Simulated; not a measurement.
# Cd3SnTe: from a guess to a relaxed structure, part 2 of 2

Where does this trial cell of Cd3SnTe go when cell and atoms are let free?

DFT PBE, scalar-relativistic, plane waves, PAW. The steps go on from the part before.

## Step 4: Full relaxation

The end of the coarse run is made exact in the group found at a tolerance of 0.06 Å and reduced to its primitive cell.

Contents of input.yaml:

```yaml
crystal:
  lattice:
    - [5.4918156593, 0.0, 0.0]
    - [0.0, 5.4918156593, 0.0]
    - [0.0, 0.0, 5.4918156593]
  atoms:
    - { symbol: Cd, position: [0.5, 0.0, 0.0] }
    - { symbol: Cd, position: [0.0, 0.5, 0.0] }
    - { symbol: Cd, position: [0.0, 0.0, 0.5] }
    - { symbol: Sn, position: [0.0, 0.0, 0.0] }
    - { symbol: Te, position: [0.5, 0.5, 0.5] }
basis:
  ecutwfc: 420
kpoints:
  mp_grid: { grid: [8, 8, 8] }
hamiltonian:
  xc: pbe
scf:
  occupations: { method: gaussian, width: 0.1 }
output:
  forces: true
  stress: true
  eigenvalues: true
  write_density: true
  write_potential: true
  elf: true
  volumetric_format: npy
relax:
  adjacent_minimum: "off"
  f_tol: 0.01
  max_steps: 80
  cell: { stress_tol: 0.05 }
```

The run is started by

```bash
$ dft run input.yaml --threads 1 --pin off --max-ram 2048MiB --backend cpu --events-out ev --progress --plain --runs-dir out
```

Log:

```text
Warning: RAYON_NUM_THREADS=1 ignored (pool sized by the plan → 1); use --threads N
Engine: dft, aarch64-unknown-linux-gnu
Pseudopotentials: kind: paw
Pseudopotential: Cd, paw, valence charge 20, recommended cutoff 420 eV (normal), Cd.paw
Pseudopotential: Sn, paw, valence charge 14, recommended cutoff 420 eV (normal), Sn.paw
Pseudopotential: Te, paw, valence charge 16, recommended cutoff 420 eV (normal), Te.paw
Functional definition: PBE
  parameter kappa = 0.804
  parameter beta = 0.06672455060314922
  exchange = pbe_x(kappa = kappa, mu = beta*pi^2/3)
  correlation = pbe_c(beta = beta)
Crystal: 5 atoms, lattice volume = 165.633 Å³
Basis set: ecut = 420 eV, 3239 PW (Γ), exchange–correlation on 80×80×80 points (8 copies of the dense FFT grid, shifted against one another)
Bands: 54, of which v1, the nominal top of the filled ones, is band 45 counted from 1 (44 counted from 0)
Symmetry: 48 space group operations
Space group: Pm-3m (ITA 221), of the structure as read, at distance tolerance 5.5e-5 Å
k-points: 35 of 512
Non-local potential: Cd, projectors of the file, l = 0: 3, l = 1: 2, l = 2: 2, l = 3: 1
Non-local potential: Sn, projectors of the file, l = 0: 2, l = 1: 2, l = 2: 2, l = 3: 2
Non-local potential: Te, projectors of the file, l = 0: 2, l = 1: 2, l = 2: 2, l = 3: 2
PAW form: soft (Blöchl's): semilocal exchange-correlation on the pseudo side does not see the compensation charge
PAW one-centre angular grid: Cd, 590 points (default); XC on 64 Gauss nodes
PAW one-centre angular grid: Sn, 590 points (default); XC on 64 Gauss nodes
PAW one-centre angular grid: Te, 590 points (default); XC on 64 Gauss nodes
Initial density: superposition of atomic densities (neutral atoms: chi_scale 0, normalization atom), corrected by the library's trained network
Initial wavefunctions: pseudopotential atomic-orbital guess
Functional: x = pbe(κ = 0.804, μ = 0.2195149727645171), c = pbe(β = 0.06672455060314922)
SCF iter   1: F=—  HF=-37766.327795 eV  |F-HF|=—  |Δ(HF+E_count)|=         —  Δρ=2.37e-3  dr2=4.66e-2  ethr=1.77e-3  ⟨swp⟩=7.3  Hψ=7407  notcnv=0  defer=15
preconditioner: auto → LDOS  [metal: Δε(μ)=0.048 eV  Ē_g=13.125 eV  σ=0.100 eV  W_gap=0.26  n_scr=32 (ndim 8)  ℏωp=21.6 eV  f_vac=0.046  D(μ)=3.55/eV (n_scr^D=18)  β→1.0]
SCF iter   2: F=—  HF=-37766.323116 eV  |F-HF|=—  |Δ(HF+E_count)|=   4.68e-3  Δρ=5.85e-4  dr2=1.90e-3  ethr=5.18e-5  ⟨swp⟩=2.0  Hψ=2792  notcnv=0  defer=19
SCF iter   3: F=—  HF=-37766.322846 eV  |F-HF|=—  |Δ(HF+E_count)|=   2.71e-4  Δρ=2.97e-4  dr2=4.23e-4  ethr=2.12e-6  ⟨swp⟩=2.0  Hψ=2961  notcnv=0  defer=19
SCF iter   4: F=—  HF=-37766.322742 eV  |F-HF|=—  |Δ(HF+E_count)|=   1.04e-4  Δρ=9.06e-5  dr2=1.08e-5  ethr=4.70e-7  ⟨swp⟩=2.0  Hψ=2960  notcnv=0  defer=19
SCF iter   5: F=—  HF=-37766.322798 eV  |F-HF|=—  |Δ(HF+E_count)|=   5.64e-5  Δρ=2.55e-5  dr2=9.73e-7  ethr=1.20e-8  ⟨swp⟩=2.0  Hψ=2963  notcnv=0  defer=19
SCF iter   6: F=—  HF=-37766.322798 eV  |F-HF|=—  |Δ(HF+E_count)|=   4.22e-8  Δρ=1.03e-5  dr2=1.59e-7  ethr=1.11e-10  ⟨swp⟩=16.1  Hψ=15425  notcnv=0
SCF iter   7: F=-37766.322798 eV  HF=-37766.322798 eV  |F-HF|=6.69e-10  |Δ(HF+E_count)|=   5.34e-8  Δρ=2.55e-6  dr2=1.15e-8  ethr=1.11e-10  ⟨swp⟩=8.8  Hψ=11261  notcnv=0
SCF 1 converged in 7 iterations: F = -37766.322798 eV  dr2 = 1.15e-8
relax step   1: F+E_penalty+E_count = -37766.32279818 eV  Δ(F+E_penalty+E_count) = +0.000e0 eV  max|allowed force component| = 4.055e-29 eV/Å  Δτ_max = 0.0000 Å  P = +0.116 GPa  Ω = 165.633 Å³  (7 SCF iters, dr2 threshold 1.00e-7 eV, accepted)
Crystal: 5 atoms, lattice volume = 166.112 Å³
Initial density: handed on by an earlier stage of this run
Initial wavefunctions: those handed on with the density
iter 1 solved again at ethr=4.19e-8 eV; its pass at ethr=3.10e-3 eV (dr2=3.77e-5 eV) is discarded
SCF iter   1: F=—  HF=-37766.322819 eV  |F-HF|=—  |Δ(HF+E_count)|=         —  Δρ=7.25e-5  dr2=2.01e-5  ethr=4.19e-8  ⟨swp⟩=3.0  Hψ=8549  notcnv=0
preconditioner: auto → LDOS  [metal: Δε(μ)=0.047 eV  Ē_g=13.143 eV  σ=0.100 eV  W_gap=0.25  n_scr=32 (ndim 8)  ℏωp=21.6 eV  f_vac=0.044  D(μ)=3.88/eV (n_scr^D=26)  β→1.0]
SCF iter   2: F=—  HF=-37766.322898 eV  |F-HF|=—  |Δ(HF+E_count)|=   7.97e-5  Δρ=4.90e-5  dr2=4.51e-6  ethr=2.23e-8  ⟨swp⟩=2.0  Hψ=2644  notcnv=0
SCF iter   3: F=—  HF=-37766.322898 eV  |F-HF|=—  |Δ(HF+E_count)|=   2.01e-7  Δρ=4.27e-5  dr2=2.48e-6  ethr=5.01e-9  ⟨swp⟩=2.0  Hψ=3463  notcnv=0
SCF iter   4: F=—  HF=-37766.322897 eV  |F-HF|=—  |Δ(HF+E_count)|=   8.70e-7  Δρ=4.83e-6  dr2=1.14e-7  ethr=2.75e-9  ⟨swp⟩=2.0  Hψ=3267  notcnv=0
SCF iter   5: F=-37766.322897 eV  HF=-37766.322897 eV  |F-HF|=1.59e-9  |Δ(HF+E_count)|=   2.09e-8  Δρ=1.06e-6  dr2=1.85e-9  ethr=3.72e-11  ⟨swp⟩=10.0  Hψ=11438  notcnv=0
SCF 2 converged in 5 iterations: F = -37766.322897 eV  dr2 = 1.85e-9
relax step   2: F+E_penalty+E_count = -37766.32289723 eV  Δ(F+E_penalty+E_count) = -9.906e-5 eV  max|allowed force component| = 1.323e-28 eV/Å  Δτ_max = 0.0000 Å  P = +0.032 GPa  Ω = 166.112 Å³  energy of the carried Pulay correction = -1.213e-4 eV  (5 SCF iters, dr2 threshold 3.35e-8 eV, accepted)
Initial wavefunctions: pseudopotential atomic-orbital guess (no wavefunctions were taken with the density)
iter 1 solved again at ethr=4.71e-7 eV; its pass at ethr=3.10e-3 eV (dr2=4.24e-4 eV) is discarded
SCF iter   1: F=—  HF=-37766.322873 eV  |F-HF|=—  |Δ(HF+E_count)|=         —  Δρ=4.16e-5  dr2=7.15e-8  ethr=4.71e-7  ⟨swp⟩=3.5  Hψ=12218  notcnv=0
eigensolver tolerance schedule: the retry pair's looser diagonalisation over-reported the residual by 5937.02 of it (diagonalisation noise at 9.32 of the residual, at the tolerance the schedule requests for it); recorded, not acted on — ethr = c·dr2/N_el stays at c = 1.0e-1
preconditioner: auto → LDOS  [metal: Δε(μ)=0.047 eV  Ē_g=13.143 eV  σ=0.100 eV  W_gap=0.25  n_scr=32 (ndim 8)  ℏωp=21.6 eV  f_vac=0.044  D(μ)=3.89/eV (n_scr^D=26)  β→1.0]
SCF iter   2: F=—  HF=-37766.323016 eV  |F-HF|=—  |Δ(HF+E_count)|=   1.43e-4  Δρ=3.23e-6  dr2=1.28e-8  ethr=7.94e-11  ⟨swp⟩=3.5  Hψ=4386  notcnv=0
SCF iter   3: F=—  HF=-37766.323016 eV  |F-HF|=—  |Δ(HF+E_count)|=   7.43e-9  Δρ=2.44e-6  dr2=6.80e-9  ethr=1.42e-11  ⟨swp⟩=2.0  Hψ=3474  notcnv=0
SCF iter   4: F=—  HF=-37766.323016 eV  |F-HF|=—  |Δ(HF+E_count)|=   2.77e-9  Δρ=7.66e-7  dr2=7.24e-10  ethr=7.56e-12  ⟨swp⟩=2.0  Hψ=2419  notcnv=0
SCF iter   5: F=—  HF=-37766.323016 eV  |F-HF|=—  |Δ(HF+E_count)|=  1.09e-10  Δρ=2.30e-7  dr2=8.06e-11  ethr=1.00e-12  ⟨swp⟩=2.1  Hψ=2983  notcnv=0
SCF iter   6: F=-37766.323016 eV  HF=-37766.323016 eV  |F-HF|=7.28e-12  |Δ(HF+E_count)|=  7.28e-12  Δρ=3.63e-8  dr2=3.80e-12  ethr=1.00e-12  ⟨swp⟩=7.7  Hψ=9243  notcnv=0
SCF 3 converged in 6 iterations: F = -37766.323016 eV  dr2 = 3.80e-12
relax step   3: F+E_penalty+E_count = -37766.32301590 eV  Δ(F+E_penalty+E_count) = -1.187e-4 eV  max|allowed force component| = 1.048e-28 eV/Å  Δτ_max = 0.0000 Å  P = +0.032 GPa  Ω = 166.112 Å³  stress off target by 3.17e-2 GPa  SCF on the basis re-selected at this cell (its energy is not comparable with the rows above)  (6 SCF iters)
basis re-selected at this cell: Δ(F+E_penalty+E_count) = -1.187e-4 eV, ΔP = -0.000 GPa vs the last step (what re-selecting the basis moved, of the pressure what is left beyond the Pulay correction that the steps carried, after the strain that the cell walked since its last selection, with what the two solves' SCF thresholds leave and, on support functions, any second-order correction that the steps lacked; it is no measure of the basis error at this ecutwfc). This SCF's stress stands 3.17e-2 GPa from its target on what of the cell is left free (relax.cell.stress_tol is 5.00e-2 GPa) and its largest allowed force component is 1.05e-28 eV/Å (relax.f_tol is 1.00e-2 eV/Å): within both
SCF converged after 6 iterations
Free energy (F): -37766.323016 eV
Harris-Foulkes:  -37766.323016 eV  (|F-HF|=7.28e-12)
Internal energy: -37766.303565 eV  (E = F + TS)
E sigma→0 (E₀):  -37766.313290 eV
Entropy (-TS):   -0.019451 eV (-3.890 meV/atom)
Fermi energy:    7.577717 eV
--- Per-component energies (eV) ---
  E_band       = -1947.170588
  E_kinetic    = 1880.200071
  E_local      = -14040.578771  (includes V_loc(G=0)·N_el)
  E_nonlocal   = -244.297528
  E_hartree    = 6838.543397
  E_xc         = -1033.771619
  E_vxc        = -860.654874  (∫ρ·V_xc dr)
  E_paw        = -21049.719055  (= ΣΔE_a)
  E_vpaw       = -2358.926309  (= ΣTr[D̂ρ^β])
  E_aug_tail   = -0.000174  (compensation charges beyond the density's cutoff)
  E_ewald      = -10116.679886
  E_smearing   = -0.019451  (= −TS)
  E_closure    = 0.000000  (closes the sum)
  Σ components = -37766.323016   (vs F -37766.323016, Δ=0.00e0)
--- Forces (eV/Å), atoms counted from 1 ---
  atom   1  Cd    -0.00000000    -0.00000000     0.00000000
  atom   2  Cd    -0.00000000     0.00000000    -0.00000000
  atom   3  Cd     0.00000000    -0.00000000    -0.00000000
  atom   4  Sn    -0.00000000    -0.00000000     0.00000000
  atom   5  Te     0.00000000     0.00000000    -0.00000000
  max |Σ_I F_I| component: 1.49e-28 eV/Å
--- Stress (GPa, compression-positive) ---
        0.031715       0.000000       0.000000
        0.000000       0.031715       0.000000
        0.000000       0.000000       0.031715
  P = ⅓ Tr σ = 0.0317 GPa (0.317 kbar)
--- Band table (eV; the first three rows and the last of 35) ---
  k-point 0: bands = ["-94.8779", "-94.8779", "-94.8779", "-55.9748", "-55.9748", "-55.9748", "-55.9191", "-55.9191", "-55.9191", "-55.9190", "-55.9190", "-55.9190", "-27.8187", "-27.8187", "-27.8187", "-27.8186", "-27.8186", "-13.6522", "-13.6522", "-13.5645", "-13.5645", "-13.5645", "-2.4940", "-1.8209", "-0.9340", "-0.9340", "-0.9340", "-0.8155", "-0.8155", "-0.7204", "-0.7204", "-0.6393", "-0.6393", "-0.6393", "-0.6328", "-0.6328", "-0.6328", "-0.5515", "1.0952", "5.4589", "5.4589", "5.4589", "6.8100", "6.8100", "7.6175", "7.6175", "7.6175", "8.4455", "12.3923", "12.3923", "12.3923", "13.9974", "13.9974", "13.9974"]
  k-point 1: bands = ["-94.8779", "-94.8779", "-94.8779", "-55.9748", "-55.9748", "-55.9748", "-55.9191", "-55.9191", "-55.9191", "-55.9191", "-55.9191", "-55.9191", "-27.8187", "-27.8187", "-27.8187", "-27.8186", "-27.8186", "-13.6522", "-13.6497", "-13.5644", "-13.5642", "-13.5642", "-2.4488", "-1.8078", "-0.9329", "-0.9263", "-0.9263", "-0.8475", "-0.8152", "-0.7193", "-0.7144", "-0.6492", "-0.6492", "-0.6404", "-0.6398", "-0.6398", "-0.6328", "-0.5566", "1.0448", "5.0016", "5.5341", "5.5341", "6.8411", "7.1257", "7.4310", "7.5705", "7.5705", "9.1309", "11.9342", "12.1112", "12.1112", "13.6975", "13.7258", "13.7258"]
  k-point 2: bands = ["-94.8779", "-94.8779", "-94.8779", "-55.9748", "-55.9748", "-55.9748", "-55.9191", "-55.9191", "-55.9191", "-55.9191", "-55.9191", "-55.9191", "-27.8187", "-27.8187", "-27.8187", "-27.8186", "-27.8186", "-13.6522", "-13.6437", "-13.5644", "-13.5637", "-13.5637", "-2.3261", "-1.7753", "-0.9373", "-0.9301", "-0.9032", "-0.9032", "-0.8146", "-0.7167", "-0.6979", "-0.6922", "-0.6922", "-0.6433", "-0.6422", "-0.6422", "-0.6328", "-0.5707", "0.9141", "4.4186", "5.7441", "5.7441", "6.5612", "6.9217", "7.4163", "7.4163", "8.4463", "10.2937", "11.2376", "11.7706", "11.7706", "13.0671", "13.1400", "13.1400"]
  k-point 34: bands = ["-94.8779", "-94.8779", "-94.8779", "-55.9757", "-55.9745", "-55.9745", "-55.9195", "-55.9195", "-55.9195", "-55.9187", "-55.9187", "-55.9187", "-27.8187", "-27.8187", "-27.8187", "-27.8186", "-27.8186", "-13.6266", "-13.6266", "-13.5612", "-13.5612", "-13.5612", "-1.7473", "-1.2185", "-1.2185", "-1.2185", "-0.8109", "-0.8109", "-0.8109", "-0.8052", "-0.8052", "-0.8052", "-0.6096", "-0.6096", "-0.5909", "-0.5909", "-0.5909", "-0.5358", "0.0433", "4.3171", "4.3171", "4.3171", "5.8838", "5.8838", "5.8838", "11.2767", "11.2767", "11.2767", "13.5929", "13.5929", "13.5929", "13.6246", "13.6246", "14.7599"]
--- Relaxed structure (2 steps of the walk, 2 accepted, 1 SCFs on fresh bases) ---
  F+E_penalty+E_count = -37766.32301590 eV   max|allowed force component| = 1.048e-28 eV/Å   (the final SCF, on the basis selected at the relaxed cell)
  cell:  # Å, volume = 166.1124 Å³
    - [5.4971051889403295, -3.209883240645393e-35, 8.827178911774832e-35]
    - [-3.209883240645393e-35, 5.4971051889403295, -8.024708101613482e-36]
    - [8.827178911774832e-35, -8.024708101613482e-36, 5.4971051889403295]
  atoms:
    - { symbol: Cd, position: [0.5000000000000001, -2.3402226815873566e-38, -2.968087303476569e-38] }
    - { symbol: Cd, position: [-5.844848843769335e-37, 0.5000000000000001, -2.968087303476619e-38] }
    - { symbol: Cd, position: [-4.9315912119303714e-37, -2.911008701486671e-38, 0.5000000000000001] }
    - { symbol: Sn, position: [1.917841026861813e-37, -3.481794721386029e-38, -4.1096593432753135e-38] }
    - { symbol: Te, position: [0.5000000000000001, 0.5000000000000001, 0.5000000000000001] }
```

Run time: 72 s. Hardware: 1 thread of Arm Neoverse V1, shared host; peak memory 0.57 GiB.

Step by step:

```csv
step,energy from step 1 (eV/cell),largest force component (eV/Å),pressure (GPa),volume (Å³)
1,0.0000,0.0000,0.12,165.63
2,-0.0001,0.0000,0.03,166.11
3,-0.0002,0.0000,0.03,166.11
```

Step 1 is the start. Step 3 repeats the geometry before it on a plane-wave basis chosen anew for that cell, so its energy need not be comparable with the rows above.

|  | before | after | change |
| --- | --- | --- | --- |
| a (Å) | 5.492 | 5.497 | +0.1 % |
| b (Å) | 5.492 | 5.497 | +0.1 % |
| c (Å) | 5.492 | 5.497 | +0.1 % |
| volume (Å³/atom) | 33.13 | 33.22 | +0.3 % |
| shortest distance (Å) | 2.746 | 2.749 | +0.1 % |
| space group (0.01 Å) | Pm-3m | Pm-3m | same |

Forces and stress were held to the start's 48 operations: a distortion of lower symmetry was not tested.

Density in a lattice plane of the grid's cell (edges 5.50 and 5.50 Å, at 1.000 of the third edge), which holds Cd and Sn.

Ten even steps from '0' (0.02 e/Å³) to '9' (26.61 e/Å³):
```
431000000135753100000013
110000000012221000000001
000000000000000000000000
000000000000000000000000
000000000000000000000000
000000000000000000000000
000000000000000000000000
221000000000000000000012
753100000000000000000135
974100000000000000000147
753100000000000000000135
221000000000000000000012
000000000000000000000000
000000000000000000000000
000000000000000000000000
000000000000000000000000
000000000000000000000000
110000000012221000000001
431000000135753100000013
642000000147974100000024
```
Columns run along the first of these edges and rows up along the second, over one cell in 24 and 20 even steps from the bottom left corner. Atoms in the plane (fractional): Cd at (0.50, 1.00), Cd at (1.00, 0.50), Sn at (0.00, 1.00).

ELF in the same plane.

Values, 12 rows by 12 columns:
```
0.05 0.17 0.34 0.40 0.23 0.47 0.63 0.47 0.23 0.40 0.34 0.17
0.31 0.34 0.41 0.35 0.20 0.25 0.32 0.25 0.20 0.35 0.41 0.34
0.39 0.40 0.35 0.22 0.14 0.16 0.17 0.16 0.14 0.22 0.35 0.40
0.27 0.23 0.20 0.14 0.07 0.06 0.07 0.06 0.07 0.14 0.20 0.23
0.63 0.47 0.25 0.16 0.06 0.04 0.03 0.04 0.06 0.16 0.25 0.47
0.92 0.63 0.32 0.17 0.07 0.03 0.03 0.03 0.07 0.17 0.32 0.63
0.63 0.47 0.25 0.16 0.06 0.04 0.03 0.04 0.06 0.16 0.25 0.47
0.27 0.23 0.20 0.14 0.07 0.06 0.07 0.06 0.07 0.14 0.20 0.23
0.39 0.40 0.35 0.22 0.14 0.16 0.17 0.16 0.14 0.22 0.35 0.40
0.31 0.34 0.41 0.35 0.20 0.25 0.32 0.25 0.20 0.35 0.41 0.34
0.05 0.17 0.34 0.40 0.23 0.47 0.63 0.47 0.23 0.40 0.34 0.17
0.00 0.05 0.31 0.39 0.27 0.63 0.92 0.63 0.27 0.39 0.31 0.05
```
Columns run along the first of these edges and rows up along the second, over one cell in 12 and 12 even steps from the bottom left corner. Atoms in the plane (fractional): Cd at (0.50, 1.00), Cd at (1.00, 0.50), Sn at (0.00, 1.00).

Both are smooth fields of the valence electrons: close to the nuclei they are not physical.

The highest ELF values outside the cores: 0.71 beside Te, off the lines to its neighbours, 1.4 Å from Te.

## Step 5: Outcome

The summary covers parts 1 to 2. Changes of volume or cell count from the first structure of part 1.

| quantity | value |
| --- | --- |
| symmetry at the end (tolerance 0.05 Å) | space group Pm-3m (No. 221) |
| conventional cell | a = 5.497 Å, b = 5.497 Å, c = 5.497 Å, α = 90.00°, β = 90.00°, γ = 90.00° |
| volume | 33.22 Å³/atom |
| energy over the elements, grey Sn | +0.24 eV/atom |
| gap on the mesh | none (metal) |

What this shows: The space group Pm-3m (No. 221) is kept, and the volume per atom grows by 26.6 % from the first guess. The formation energy is positive, so the separate elements lie lower. No finished test with a distortion of lower symmetry is shown, so the end may be a saddle point. Spin-orbit coupling is left out for Te.
